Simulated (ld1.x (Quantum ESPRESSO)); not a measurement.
# Pseudopotential generation for europium: TM, PBEsol

Aim: build the potential from the settings below, then test how well it stands in for the atom: other configurations, scattering, ghost states and the plane-wave cutoff that it needs.

Method: ld1.x (Quantum ESPRESSO) 7.5, PBEsol, scalar-relativistic.

### 1 The atom and the settings

The settings as typed:

* element: europium (Eu, Z = 63)
* type: norm-conserving Troullier–Martins (Kleinman–Bylander form)
* frozen core: [Xe]
* valence charge: 9
* reference configuration: 4f6 5d1 6s2 6p0
* partial waves: 6s (bound): rc 3.00 bohr; 6p (bound, empty): rc 4.20 bohr; 4f (bound): rc 0.95 bohr; 5d (bound): rc 3.20 bohr
* local potential: the d channel
* core correction: Bessel-smoothed model core inside 0.80 bohr

An earlier all-electron run gives the scale for the radii.

All-electron outer shells of the reference configuration (PBEsol, scalar-relativistic, ld1.x):

```
shell  level (eV)  outermost node (bohr)  outermost maximum (bohr)
   5s      -48.25                   0.67                      1.21
   5p      -26.64                   0.72                      1.38
   4f       -8.40                      –                      0.59
   6s       -4.08                   1.63                      3.43
   5d       -2.66                   0.81                      1.98
   6p       -1.32                   1.96                      4.57
```

### 2 The generation run

Eu.in

```
 &input
   title='Eu', zed=63., rel=1, dft='PBESOL', iswitch=3,
   config='[Xe] 4f6 5d1 6s2 6p0',
   nld=4, rlderiv=4.55, eminld=-3.0, emaxld=5.0, deld=0.02
 /
 &inputp
   pseudotype=2, tm=.true., lloc=2,
   nlcc=.true., new_core_ps=.true., rcore=0.80,
   file_pseudopw='Eu.UPF', file_wfcaegen='ae.wfc', file_wfcncgen='nc.wfc', file_beta='beta', file_chi='chi'
 /
4
6S  1  0   2.00   0.00  3.00  3.00  0.0
6P  2  1   0.00   0.00  4.20  4.20  0.0
4F  4  3   6.00   0.00  0.95  0.95  0.0
5D  3  2   1.00   0.00  3.20  3.20  0.0
 &test
   configts(1)='4f6 5d1 6s2 6p0'
 /
```

Started as:

```sh
$ ld1.x < Eu.in > Eu.out
```

What the program wrote to Eu.out (without the banner and most projector matrices):

```text
     Program LD1 v.7.5
     --------------------------- All-electron run ----------------------------

     Eu
     scalar relativistic calculation

     atomic number is 63.00
     dft =PBESOL   lsd =0 sic =0 latt =0  beta=0.20 tr2=1.0E-14
     Exchange-correlation= PBESOL
                           (   1   4  10   8   0   0   0)
     mesh =1261 r(mesh) = 100.16965 a.u. xmin = -7.00 dx = 0.01250
     1 Ry =  13.60569312 eV, c = 137.03599908

     n l     nl                  e(Ry)          e(Ha)          e(eV)
     1 0     1S 1( 2.00)     -3554.1891     -1777.0945    -48357.2058
     2 0     2S 1( 2.00)      -584.0859      -292.0430     -7946.8936
     2 1     2P 1( 6.00)      -520.4942      -260.2471     -7081.6847
     3 0     3S 1( 2.00)      -128.9622       -64.4811     -1754.6206
     3 1     3P 1( 6.00)      -109.1762       -54.5881     -1485.4180
     4 0     4S 1( 2.00)       -25.9997       -12.9999      -353.7440
     4 1     4P 1( 6.00)       -19.4800        -9.7400      -265.0388
     3 2     3D 1(10.00)       -82.7131       -41.3566     -1125.3692
     5 0     5S 1( 2.00)        -3.5461        -1.7731       -48.2476
     5 1     5P 1( 6.00)        -1.9583        -0.9791       -26.6437
     4 2     4D 1(10.00)       -10.3972        -5.1986      -141.4606
     4 3     4F 1( 6.00)        -0.6174        -0.3087        -8.3995
     5 2     5D 1( 1.00)        -0.1955        -0.0978        -2.6601
     6 0     6S 1( 2.00)        -0.3001        -0.1500        -4.0827
     6 1     6P 1( 0.00)        -0.0968        -0.0484        -1.3167

     final scf error:  6.2E-15 reached in  33 iterations

     Etot =  -21680.359526 Ry,  -10840.179763 Ha, -294976.318511 eV

     Ekin =   23227.312875 Ry,   11613.656438 Ha,  316023.691053 eV
     Encl =  -52826.840537 Ry,  -26413.420269 Ha, -718745.781009 eV
     Eh   =    8394.910383 Ry,    4197.455192 Ha,  114218.574468 eV
     Exc  =    -475.742247 Ry,    -237.871124 Ha,   -6472.803023 eV

     normalization and overlap integrals

     s(1S/1S) =  1.000000  <r> =   0.0223  <r2> =    0.0007  r(max) =   0.0142
     s(2S/2S) =  1.000000  <r> =   0.0951  <r2> =    0.0107  r(max) =   0.0806
     s(2P/2P) =  1.000000  <r> =   0.0839  <r2> =    0.0086  r(max) =   0.0652
     s(3S/3S) =  1.000000  <r> =   0.2497  <r2> =    0.0712  r(max) =   0.2304
     s(3P/3P) =  1.000000  <r> =   0.2481  <r2> =    0.0714  r(max) =   0.2247
     s(4S/4S) =  1.000000  <r> =   0.5654  <r2> =    0.3608  r(max) =   0.5256
     s(4P/4P) =  1.000000  <r> =   0.5984  <r2> =    0.4072  r(max) =   0.5526
     s(3D/3D) =  1.000000  <r> =   0.2260  <r2> =    0.0601  r(max) =   0.1839
     s(5S/5S) =  1.000000  <r> =   1.3587  <r2> =    2.0765  r(max) =   1.2145
     s(5P/5P) =  1.000000  <r> =   1.5891  <r2> =    2.8698  r(max) =   1.3763
     s(4D/4D) =  1.000000  <r> =   0.6515  <r2> =    0.4923  r(max) =   0.5737
     s(4F/4F) =  1.000000  <r> =   0.8939  <r2> =    1.0537  r(max) =   0.5882
     s(5D/5D) =  1.000000  <r> =   2.8441  <r2> =    9.9770  r(max) =   1.9776
     s(6S/6S) =  1.000000  <r> =   4.0242  <r2> =   18.3819  r(max) =   3.4276
     s(6P/6P) =  1.000000  <r> =   5.6151  <r2> =   36.4025  r(max) =   4.5693

     ------------------------ End of All-electron run ------------------------

     --------------------- Generating NC pseudopotential ---------------------

      Generating local pot.: lloc=2, matching radius rcloc =   3.2000

      Computing core charge for nlcc:

       r > 0.80 : true rho core
      Core charge pseudized with two Bessel functions
      Integrated core pseudo-charge :  34.68

      Wfc   6S  rcut= 3.025  Using Troullier-Martins method

      Wfc   6P  rcut= 4.187  Using Troullier-Martins method

      Wfc   4F  rcut= 0.958  Using Troullier-Martins method

     ------------------- End of pseudopotential generation -------------------

     [... the all-electron block is printed once more ...]


     Computing logarithmic derivative in   4.54094
     Computing logarithmic derivative in   4.54094
     Computing the partial wave expansion
     R is outside the sphere for l=    0 j= 0.00
     R is outside the sphere for l=    1 j= 0.00
       no projector for channel:   2
     R is outside the sphere for l=    3 j= 0.00

     ---------------------- Testing the pseudopotential ----------------------

     Eu
     scalar relativistic calculation

     atomic number is 63.00   valence charge is  9.00
     dft =PBESOL   lsd =0 sic =0 latt =0  beta=0.20 tr2=1.0E-14
     mesh =1261 r(mesh) = 100.16965 xmin = -7.00 dx = 0.01250

     n l     nl             e AE (Ry)        e PS (Ry)    De AE-PS (Ry)
     4 3     4F   1( 6.00)       -0.61735       -0.61722       -0.00013
     3 2     5D   1( 1.00)       -0.19552       -0.19552        0.00000
     1 0     6S   1( 2.00)       -0.30007       -0.30007        0.00000
     2 1     6P   1( 0.00)       -0.09677       -0.09677       -0.00000

     eps = 7.2E-15  iter = 12

     Etot =  -21680.359526 Ry,  -10840.179763 Ha, -294976.318511 eV
     Etotps =  -162.695776 Ry,     -81.347888 Ha,   -2213.588798 eV

     Ekin =     198.814791 Ry,      99.407395 Ha,    2705.013028 eV
     Encl =    -118.265591 Ry,     -59.132795 Ha,   -1609.085333 eV
     Ehrt =      51.230207 Ry,      25.615103 Ha,     697.022471 eV
     Ecxc =    -129.078817 Ry,     -64.539408 Ha,   -1756.206769 eV
     (Ecc =    -107.771995 Ry,     -53.885998 Ha,   -1466.312691 eV)
     Epseu=    -165.396366 Ry,     -82.698183 Ha,   -2250.332195 eV

     ---------------------- End of pseudopotential test ----------------------
```

Run time: 3.1 s. Hardware: 1 thread of Neoverse-N1, shared host. This counts the later configuration tests of the new file too.

Partial waves on a coarse radial grid (AE all-electron, PS pseudo):

```
r (bohr)   4f AE   4f PS    5d AE   5d PS
   0.210  0.3955  0.1704   0.1050  0.0042
   0.420  0.9567  0.9573  -0.2395  0.0315
   0.630  1.0601  1.1213  -0.1955  0.0961
   0.840  0.9423  0.9435   0.0366  0.1972
   1.050  0.7779  0.7779   0.2644  0.3195
   1.260  0.6254  0.6254   0.4327  0.4398
   1.470  0.4977  0.4977   0.5395  0.5368
   1.680  0.3949  0.3949   0.5975  0.5991
   1.890  0.3134  0.3134   0.6205  0.6264
   2.100  0.2494  0.2494   0.6201  0.6263
   2.310  0.1991  0.1991   0.6050  0.6090
   2.520  0.1597  0.1597   0.5813  0.5829
   2.730  0.1288  0.1288   0.5530  0.5533
   2.940  0.1044  0.1044   0.5226  0.5226
   3.150  0.0850  0.0850   0.4915  0.4915
   3.360  0.0695  0.0695   0.4605  0.4605
   3.570  0.0571  0.0571   0.4301  0.4301
   3.780  0.0470  0.0470   0.4006  0.4006
   3.990  0.0388  0.0388   0.3722  0.3722
   4.200  0.0321  0.0321   0.3450  0.3450
   4.410  0.0266  0.0266   0.3191  0.3191
   4.620  0.0221  0.0221   0.2944  0.2944
   4.830  0.0184  0.0184   0.2712  0.2712
   5.040  0.0153  0.0153   0.2493  0.2493
   5.250  0.0127  0.0127   0.2287  0.2287
   5.460  0.0106  0.0106   0.2095  0.2095
```

### 3 Configuration tests

Eu.test.in

```
 &input
   title='Eu', zed=63., rel=1, dft='PBESOL', iswitch=2,
   config='[Xe] 4f6 5d1 6s2 6p0'
 /
 &test
   file_pseudo='Eu.UPF', nconf=8,
   configts(1)='4f6 5d1 6s2 6p0',
   configts(2)='4f7 5d0 6s2 6p0',
   configts(3)='4f7 5d0 6s1 6p0',
   configts(4)='4f7 5d0 6s0 6p0',
   configts(5)='4f7 5d1 6s1 6p0',
   configts(6)='4f6 5d0 6s0 6p0',
   configts(7)='4f5 5d0 6s0 6p0',
   configts(8)='4f8 5d0 6s0 6p0'
 /
```

Started as:

```sh
$ ld1.x < Eu.test.in > Eu.test.out
```

Eu.test.out, the pseudopotential blocks, each with the warnings that came before it:

```text
     ---------------------- Testing the pseudopotential ----------------------

     Eu
     scalar relativistic calculation

     atomic number is 63.00   valence charge is  9.00
     dft =PBESOL   lsd =0 sic =0 latt =0  beta=0.20 tr2=1.0E-14
     mesh =1261 r(mesh) = 100.16965 xmin = -7.00 dx = 0.01250

     n l     nl             e AE (Ry)        e PS (Ry)    De AE-PS (Ry)
     4 3     4F   1( 6.00)       -0.61735       -0.61722       -0.00013
     3 2     5D   1( 1.00)       -0.19552       -0.19552       -0.00000
     1 0     6S   1( 2.00)       -0.30007       -0.30007       -0.00000
     2 1     6P   1( 0.00)       -0.09677       -0.09677       -0.00000

     eps = 9.0E-15  iter =  9

     Etot =  -21680.359526 Ry,  -10840.179763 Ha, -294976.318511 eV
     Etotps =  -162.695776 Ry,     -81.347888 Ha,   -2213.588805 eV

     Ekin =     198.814793 Ry,      99.407396 Ha,    2705.013060 eV
     Encl =    -118.265592 Ry,     -59.132796 Ha,   -1609.085348 eV
     Ehrt =      51.230208 Ry,      25.615104 Ha,     697.022483 eV
     Ecxc =    -129.078817 Ry,     -64.539409 Ha,   -1756.206773 eV
     (Ecc =    -107.771995 Ry,     -53.885998 Ha,   -1466.312691 eV)
     Epseu=    -165.396368 Ry,     -82.698184 Ha,   -2250.332227 eV

     ---------------------- End of pseudopotential test ----------------------

     BEWARE! Errors in PS-KS equations
     Warning: n=1, l=0 expected 0 nodes, found 1
     Warning: n=2, l=1 expected 0 nodes, found 4
     Warning: n=4, l=3 expected 0 nodes, found 1
     ---------------------- Testing the pseudopotential ----------------------

     Eu
     [...]
     n l     nl             e AE (Ry)        e PS (Ry)    De AE-PS (Ry)
     4 3     4F   1( 7.00)       -0.20258       -0.00547       -0.19711  !
     3 2     5D   1( 0.00)       -0.11575       -0.03472       -0.08102  !
     1 0     6S   1( 2.00)       -0.26760       -0.34180        0.07420  !
     2 1     6P   1( 0.00)       -0.08668       -0.08668        0.00000

     eps = 3.5E-15  iter = 43

     Etot =  -21680.610364 Ry,  -10840.305182 Ha, -294979.731335 eV
     Etotps =  -108.493885 Ry,     -54.246942 Ha,   -1476.134505 eV
     dEtot_ae =      -0.250838 Ry
     dEtot_ps =      54.201891 Ry,   Delta E=     -54.452729 Ry

     [...]
     ---------------------- End of pseudopotential test ----------------------

     ---------------------- Testing the pseudopotential ----------------------

     Eu
     [...]
     n l     nl             e AE (Ry)        e PS (Ry)    De AE-PS (Ry)
     4 3     4F   1( 7.00)       -0.65801       -0.53160       -0.12640  !
     3 2     5D   1( 0.00)       -0.52492       -0.51291       -0.01201  !
     1 0     6S   1( 1.00)       -0.62627       -0.63153        0.00526  !
     2 1     6P   1( 0.00)       -0.38991       -0.38991        0.00000

     eps = 1.1E-15  iter = 17

     Etot =  -21680.166761 Ry,  -10840.083381 Ha, -294973.695806 eV
     Etotps =  -162.430241 Ry,     -81.215121 Ha,   -2209.976016 eV
     dEtot_ae =       0.192765 Ry
     dEtot_ps =       0.265535 Ry,   Delta E=      -0.072770 Ry

     [...]
     ---------------------- End of pseudopotential test ----------------------

     ---------------------- Testing the pseudopotential ----------------------

     Eu
     [...]
     n l     nl             e AE (Ry)        e PS (Ry)    De AE-PS (Ry)
     4 3     4F   1( 7.00)       -1.18888       -1.05836       -0.13052  !
     3 2     5D   1( 0.00)       -0.99657       -0.98783       -0.00875  !
     1 0     6S   1( 0.00)       -1.01370       -1.02670        0.01300  !
     2 1     6P   1( 0.00)       -0.71589       -0.77457        0.05868  !

     eps = 5.2E-18  iter = 13

     Etot =  -21679.348672 Ry,  -10839.674336 Ha, -294962.565144 eV
     Etotps =  -161.603937 Ry,     -80.801969 Ha,   -2198.733579 eV
     dEtot_ae =       1.010854 Ry
     dEtot_ps =       1.091839 Ry,   Delta E=      -0.080985 Ry

     [...]
     ---------------------- End of pseudopotential test ----------------------

     BEWARE! Errors in PS-KS equations
     ---------------------- Testing the pseudopotential ----------------------

     Eu
     [...]
     n l     nl             e AE (Ry)        e PS (Ry)    De AE-PS (Ry)
     4 3     4F   1( 7.00)       -0.13206       -0.01189       -0.12017  !
     3 2     5D   1( 1.00)       -0.07840       -0.00000       -0.07840  !
     1 0     6S   1( 1.00)       -0.24324       -0.23593       -0.00731  !
     2 1     6P   1( 0.00)       -0.07754       -0.07754        0.00000

     eps = 1.2E-15  iter = 22

     Etot =  -21680.451232 Ry,  -10840.225616 Ha, -294977.566225 eV
     Etotps =  -108.290255 Ry,     -54.145128 Ha,   -1473.363981 eV
     dEtot_ae =      -0.091705 Ry
     dEtot_ps =      54.405521 Ry,   Delta E=     -54.497226 Ry

     [...]
     ---------------------- End of pseudopotential test ----------------------

     ---------------------- Testing the pseudopotential ----------------------

     Eu
     [...]
     n l     nl             e AE (Ry)        e PS (Ry)    De AE-PS (Ry)
     4 3     4F   1( 6.00)       -2.43627       -2.48989        0.05362  !
     3 2     5D   1( 0.00)       -1.80325       -1.83925        0.03601  !
     1 0     6S   1( 0.00)       -1.62093       -1.62093        0.00000
     2 1     6P   1( 0.00)       -1.23618       -1.23618        0.00000

     eps = 5.8E-17  iter =  7

     Etot =  -21677.552238 Ry,  -10838.776119 Ha, -294938.123406 eV
     Etotps =  -159.865306 Ry,     -79.932653 Ha,   -2175.078300 eV
     dEtot_ae =       2.807288 Ry
     dEtot_ps =       2.830470 Ry,   Delta E=      -0.023181 Ry

     [...]
     ---------------------- End of pseudopotential test ----------------------

     ---------------------- Testing the pseudopotential ----------------------

     Eu
     [...]
     n l     nl             e AE (Ry)        e PS (Ry)    De AE-PS (Ry)
     4 3     4F   1( 5.00)       -3.88256       -4.26978        0.38722  !
     3 2     5D   1( 0.00)       -2.72439       -2.84813        0.12374  !
     1 0     6S   1( 0.00)       -2.30609       -2.30609        0.00000
     2 1     6P   1( 0.00)       -1.84126       -1.84126        0.00000

     eps = 1.9E-17  iter =  7

     Etot =  -21674.404372 Ry,  -10837.202186 Ha, -294895.294516 eV
     Etotps =  -156.509000 Ry,     -78.254500 Ha,   -2129.413430 eV
     dEtot_ae =       5.955154 Ry
     dEtot_ps =       6.186776 Ry,   Delta E=      -0.231622 Ry

     [...]
     ---------------------- End of pseudopotential test ----------------------

     BEWARE! Errors in PS-KS equations
     Warning: n=3, l=2 expected 0 nodes, found 1
     ---------------------- Testing the pseudopotential ----------------------

     Eu
     [...]
     n l     nl             e AE (Ry)        e PS (Ry)    De AE-PS (Ry)
     4 3     4F   1( 8.00)       -0.24853       -0.07456       -0.17397  !
     3 2     5D   1( 0.00)       -0.36548       -0.36548        0.00000
     1 0     6S   1( 0.00)       -0.51849       -0.51849        0.00000
     2 1     6P   1( 0.00)       -0.31457       -0.31457        0.00000

     eps = 1.8E-25  iter =  4

     Etot =  -21680.032745 Ry,  -10840.016373 Ha, -294971.872427 eV
     Etotps =  -108.368459 Ry,     -54.184230 Ha,   -1474.428002 eV
     dEtot_ae =       0.326781 Ry
     dEtot_ps =      54.327317 Ry,   Delta E=     -54.000536 Ry

     [...]
     ---------------------- End of pseudopotential test ----------------------
```

3 tests gave no usable energy difference (4f7 5d0 6s2 6p0; 4f7 5d1 6s1 6p0; 4f8 5d0 6s0 6p0).

Excitation and ionisation energies from 4f6 5d1 6s2 6p0, with the error of the potential.

```csv
valence configuration,charge,ΔE all-electron (eV),error AE − PS (meV)
4f7 5d0 6s1 6p0,+1,2.623,-990
4f7 5d0 6s0 6p0,+2,13.753,-1102
4f6 5d0 6s0 6p0,+3,38.195,-315
4f5 5d0 6s0 6p0,+4,81.024,-3151
```

### 4 Logarithmic derivatives

Taken from the files of the generation run. The phase is arctan(r·u′/u) with u = r·R, unwrapped, with energies in Ry. A pole is an energy at which the radial function vanishes at the test radius. The pseudo phase is shifted by a multiple of π to meet the all-electron one at the reference energy. Levels narrower than the energy grid can be missing from the poles. Where the grid stepped over a known ghost or core level, its pole and its step of π were put in at the level's energy. The last column is the largest difference on the grid between −1 and +1 Ry.

```tsv
channel	radius (bohr)	reference (Ry)	poles AE	poles PS	window around the reference with phases within 0.05 rad (Ry)	largest difference near zero (rad)
s	4.54	-0.30	0.13, 2.88	-1.63, 0.13, 2.47	-1.6 to 1.0	0.022
p	4.54	-0.10	-1.94, 0.70, 3.65	-0.10, 0.75, 3.43	-0.1 to 1.7	3.136
d	4.54	-0.20	-0.08, 1.82	-0.08, 1.84	below 3.1	0.029
f	4.54	-0.62	-0.61, 1.38, 3.66	-0.61, 1.42, 3.91	below 0.6	0.053
```

Phases (rad) along the scan:

```
E (Ry)    p AE    p PS    f AE    f PS
 -3.00   1.436   1.437   1.449   1.449
 -2.52   1.422   1.423   1.439   1.439
 -2.04   1.392   1.403   1.426   1.426
 -1.56  -1.764   1.374   1.408   1.408
 -1.08  -1.817   1.321   1.382   1.382
 -0.60  -1.947   1.187  -1.776  -1.776
 -0.12  -2.918   0.218  -1.891  -1.890
  0.36  -4.553  -4.535  -2.251  -2.242
  0.84  -4.753  -4.737  -4.291  -4.264
  1.32  -4.889  -4.866  -4.690  -4.676
  1.80  -5.305  -5.223  -4.860  -4.833
  2.28  -7.417  -7.431  -5.539  -5.209
  2.76  -7.722  -7.742  -7.610  -7.476
  3.24  -7.809  -7.830  -7.788  -7.750
  3.72  -7.860  -7.888  -7.861  -7.832
  4.20  -7.905  -7.955  -7.925  -7.886
  4.68  -7.963  -8.119  -8.035  -7.945
```

### 5 Plane-wave convergence, by spherical Bessel functions

This step uses the generator's waves and projectors in a separate script. Basis: spherical Bessel functions vanishing at 20 bohr, q² up to the cutoff; potential fixed at the reference.

All-electron valence levels (Ry): 6s -0.3001, 6p -0.0968, 4f -0.6173, 5d -0.1955. The lowest levels of each channel (Ry) by cutoff; the last column sums, over occupied levels, occupation times the distance from the level at 400 Ry. A positive value at high cutoff is not a bound level.

```
cutoff (Ry)     s #1     s #2     p #1     p #2     f #1     d #1  Σ f·Δε (mRy)
          8  -1.4922  -0.2994  -0.0967   0.0449   0.0969  -0.1535        4327.2
         25  -1.6363  -0.3001  -0.0993  -0.0967   0.0969  -0.1955        4283.9
         50  -1.6365  -0.3001  -0.0995  -0.0967   0.0969  -0.1955        4283.9
        100  -1.6365  -0.3001  -0.0995  -0.0967   0.0969  -0.1955        4283.8
        180  -1.6365  -0.3001  -0.0995  -0.0967   0.0229  -0.1955        3839.6
        400  -1.6365  -0.3001  -0.0995  -0.0967  -0.6171  -0.1955           0.0
```

The sum stays within 10 mRy only somewhere over 300 Ry and within 1 mRy only somewhere over 300 Ry. The sum leaves out empty levels, which can need more. Ghost test: ghost states, bound below the all-electron valence or empty levels of the same l: s at -22.3 eV, p at -1.35 eV.

### 6 Summary of results

| quantity | value |
| --- | --- |
| cutoffs for 10 and 1 mRy, occupied levels | over 300 Ry and over 300 Ry |
| bound ghosts | s at -22.27 eV, p at -1.35 eV |
| largest test error (AE − PS) | -3151 meV, for 4f5 5d0 6s0 6p0 (3 tests unsolved) |
| largest phase difference near zero energy, channels read | 3.136 rad |

In words: It has a bound ghost (s, p), a state that the atom doesn't have, and that rules the file out. By total energies transferability is poor: the largest error is 3151 meV on 81.0 eV, for 4f5 5d0 6s0 6p0. That test lies far up in energy; among those under 40 eV, nearer to bonding, the largest error is 1102 meV. Of the tests 3 gave no usable energy difference, which is a warning in itself. The potential is very hard: the looser tolerance needs over 300 Ry. The slowest occupied level is 4f: taken alone it needs over 300 Ry to come within 1 mRy, against 18 Ry for 5d. Of the channels read, p scatters worst near zero energy, by up to 3.14 rad. A step near π is an extra or missing state, not a misfit of shape. The pseudo curves have poles with no partner nearby in the atom's: s at -1.63 Ry, p at -0.10 Ry. These are tests on the free atom; a crystal test is still owed.
